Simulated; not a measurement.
## Molecular dynamics of Ba₂H₇O₁₂

input.yaml

```yaml
accuracy: low
crystal:
  lattice:
    - [5.403171, -3.14595, 0.0]
    - [5.403171, 3.14595, 0.0]
    - [-2.238939, 0.0, 8.721047]
  atoms:
    - { symbol: Ba, position: [0.85646526, 0.15066728, 0.23280726] }
    - { symbol: Ba, position: [0.15314604, 0.83943405, 0.75618209] }
    - { symbol: H, position: [0.35424603, 0.529062, 0.15356771] }
    - { symbol: H, position: [0.47488118, 0.26852856, 0.71642228] }
    - { symbol: H, position: [0.76117232, 0.57675145, 0.92277624] }
    - { symbol: H, position: [0.45819441, 0.31885164, 0.54402199] }
    - { symbol: H, position: [0.64083439, 0.60614518, 0.05340885] }
    - { symbol: H, position: [0.52847861, 0.62193414, 0.31337221] }
    - { symbol: H, position: [0.18322794, 0.41472483, 1.10064929] }
    - { symbol: O, position: [0.8626516, 0.91174479, 0.45534087] }
    - { symbol: O, position: [0.21363465, 0.04383268, 0.04922986] }
    - { symbol: O, position: [0.0552034, 0.23762651, 0.56642085] }
    - { symbol: O, position: [0.82695724, 0.93544939, 0.95880354] }
    - { symbol: O, position: [0.91338161, 0.72780854, 0.3394364] }
    - { symbol: O, position: [0.40200939, 0.00256088, 0.16788772] }
    - { symbol: O, position: [-0.04109049, 0.42888624, 0.65050941] }
    - { symbol: O, position: [0.66055592, 1.00416665, 0.83944221] }
    - { symbol: O, position: [0.62709784, 0.47967715, 0.38009603] }
    - { symbol: O, position: [0.34845937, 0.38814514, 0.09028972] }
    - { symbol: O, position: [0.4008401, 0.39751842, 0.64560202] }
    - { symbol: O, position: [0.64785712, 0.523228, 0.94012104] }
basis:
  ecutwfc: 420.0
kpoints:
  mp_grid: { grid: [2, 2, 1] }
hamiltonian:
  xc: pbe
scf:
  occupations: { method: fermi_dirac, width: 0.05 }
  lower_state_search: "off"
md:
  timestep: 0.5
  n_steps: 160
  ensemble: nvt_langevin
  temperature: 1120.0
  initial_velocities: maxwell_boltzmann
  seed: 51161
  friction: 0.05
```

Launched with:

```bash
$ dft run input.yaml --threads 1 --pin off --max-ram 3072MiB --backend cpu --events-out ev --progress --plain --runs-dir out
```

It goes on from the last frame of an earlier run, with new velocities.

Output, in part (step lines):

```
md step     0: t =     0.00 fs  T =  1066.7 K  F+E_penalty+E_count = -18806.43608049 eV  E_kin = 2.895424 eV  (29 SCF iters)
md step     1: t =     0.50 fs  T =  1087.2 K  F+E_penalty+E_count = -18806.46121675 eV  E_kin = 2.951221 eV  (22 SCF iters)
md step     2: t =     1.00 fs  T =  1184.1 K  F+E_penalty+E_count = -18806.46542027 eV  E_kin = 3.214192 eV  (23 SCF iters)
md step     3: t =     1.50 fs  T =  1123.5 K  F+E_penalty+E_count = -18806.44342544 eV  E_kin = 3.049825 eV  (21 SCF iters)
md step     4: t =     2.00 fs  T =  1033.1 K  F+E_penalty+E_count = -18806.39710709 eV  E_kin = 2.804275 eV  (22 SCF iters)
md step     5: t =     2.50 fs  T =  1048.1 K  F+E_penalty+E_count = -18806.34662161 eV  E_kin = 2.844925 eV  (15 SCF iters)
md step     6: t =     3.00 fs  T =  1025.3 K  F+E_penalty+E_count = -18806.29295043 eV  E_kin = 2.783054 eV  (14 SCF iters)
md step     7: t =     3.50 fs  T =   978.6 K  F+E_penalty+E_count = -18806.26227743 eV  E_kin = 2.656260 eV  (15 SCF iters)
[... lines left out ...]
md step   160: t =    80.00 fs  T =  1408.2 K  F+E_penalty+E_count = -18806.71200786 eV  E_kin = 3.822512 eV  (22 SCF iters)
```

The steps, from the saved trajectory:

```tsv
time (fs)	T (K)	potential energy less start (eV)
0.0	1067	0.000
2.5	1048	0.089
5.0	1076	0.171
7.5	904	0.488
10.0	1152	0.309
12.5	1311	0.075
15.0	1388	-0.313
17.5	1466	-0.071
20.0	1531	-0.548
22.5	1356	-0.174
25.0	1264	-0.159
27.5	1135	0.121
30.0	1202	-0.653
32.5	1165	-0.405
35.0	1031	-0.034
37.5	904	0.421
40.0	1035	-0.131
42.5	791	0.168
45.0	1014	-0.133
47.5	1111	0.228
50.0	1149	-0.193
52.5	1036	-0.014
55.0	1169	-0.374
57.5	946	0.059
60.0	891	-0.226
62.5	937	-0.030
65.0	891	-0.110
67.5	992	0.026
70.0	1101	0.316
72.5	1479	0.012
75.0	1138	-0.308
77.5	1338	-0.357
80.0	1408	-0.276
```

The run went to its last step. A run of 0.08 ps of so small a system gives no equilibrium averages. Limits of this set-up: coarse k mesh, odd electron count without spin, low accuracy level.

Mean squared displacements from the first frame to the last, about the centre of mass: Ba 0.05 Å², H 0.52 Å², O 0.26 Å².

Last frame:

```xyz
21
Lattice="5.4032 -3.1460 0.0000 5.4032 3.1460 0.0000 -2.2389 0.0000 8.7210" Properties=species:S:1:pos:R:3
Ba 4.927 -2.264 2.191
Ba 3.778 2.443 6.498
H 5.099 0.630 1.166
H 2.965 -0.666 6.033
H 5.479 -0.504 8.635
H 3.772 -0.205 4.656
H 6.113 -0.272 0.148
H 5.760 0.135 3.448
H 1.254 0.150 9.707
O 8.569 0.025 4.024
O 0.827 -0.442 0.412
O -0.255 0.477 4.716
O 7.283 0.444 8.533
O 8.714 -0.742 3.029
O 1.193 -1.199 1.369
O 0.260 1.319 5.592
O 7.191 1.030 7.324
O 4.811 0.254 3.298
O 4.296 0.517 0.532
O 2.814 -0.118 5.214
O 4.554 -0.534 8.251
```

Run time: 15 min on 1 thread of Intel(R) Xeon(R) 6975P-C (Granite Rapids), on a shared host, peak memory 0.65 GiB.
